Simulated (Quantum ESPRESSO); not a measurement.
Cu3F: zone-centre phonons under several settings

```xyz
4
Lattice="3.8485 0.0000 0.0000 -1.9242 3.3329 0.0000 0.0000 0.0000 4.4061" Properties=species:S:1:pos:R:3 pbc="T T T"
Cu    0.0000    2.2219    0.0000
Cu    0.0000    0.0000    0.0000
Cu    1.9242    1.1110    0.0000
F     0.0000    0.0000    2.2030
```

The cell was built by a generator and needn't be a form met in nature.

All runs used Quantum ESPRESSO 7.5; potentials GBRV 1.5 LDA; given cell; no spin polarisation; cutoff 762 eV; occupations fermi-dirac, width 0.05 eV.

```tsv
level	k mesh (s: shifted)	pressure (GPa)	lowest optical mode without the field (cm⁻¹)	highest optical mode without the field (cm⁻¹)
LDA	2 × 2 × 2	15.8	228i	335
LDA	4 × 4 × 4	?	?	?
```

Question: What stands in the row left open?

Answer: Pressure 12.6 GPa; lowest optical mode without the field 196i cm⁻¹; highest optical mode without the field 382 cm⁻¹.

Values marked i are imaginary: the cell is unstable against those modes at that level, or the meshes are too thin.

Caveats: all runs use coarse meshes; the mesh is thin for the phonons of a metal; some modes are imaginary; the cell is more than 3 GPa from zero pressure, which shifts response properties; the run has no spin polarisation.

For the row left open. Caveat: the k mesh is coarse (spacing up to 0.47 Å⁻¹), so the values aren't converged; the mesh is thin for the phonons of a metal; some modes are imaginary; the cell is more than 3 GPa from zero pressure, which shifts response properties; the run has no spin polarisation.

Run times: of two timed runs behind this (LDA phonon), the shorter took 8 min of wall time and the longer 21 min, on one thread of Intel Xeon Platinum 8259CL (Skylake/Cascade Lake). The hosts were shared with other jobs, which can slow a run.
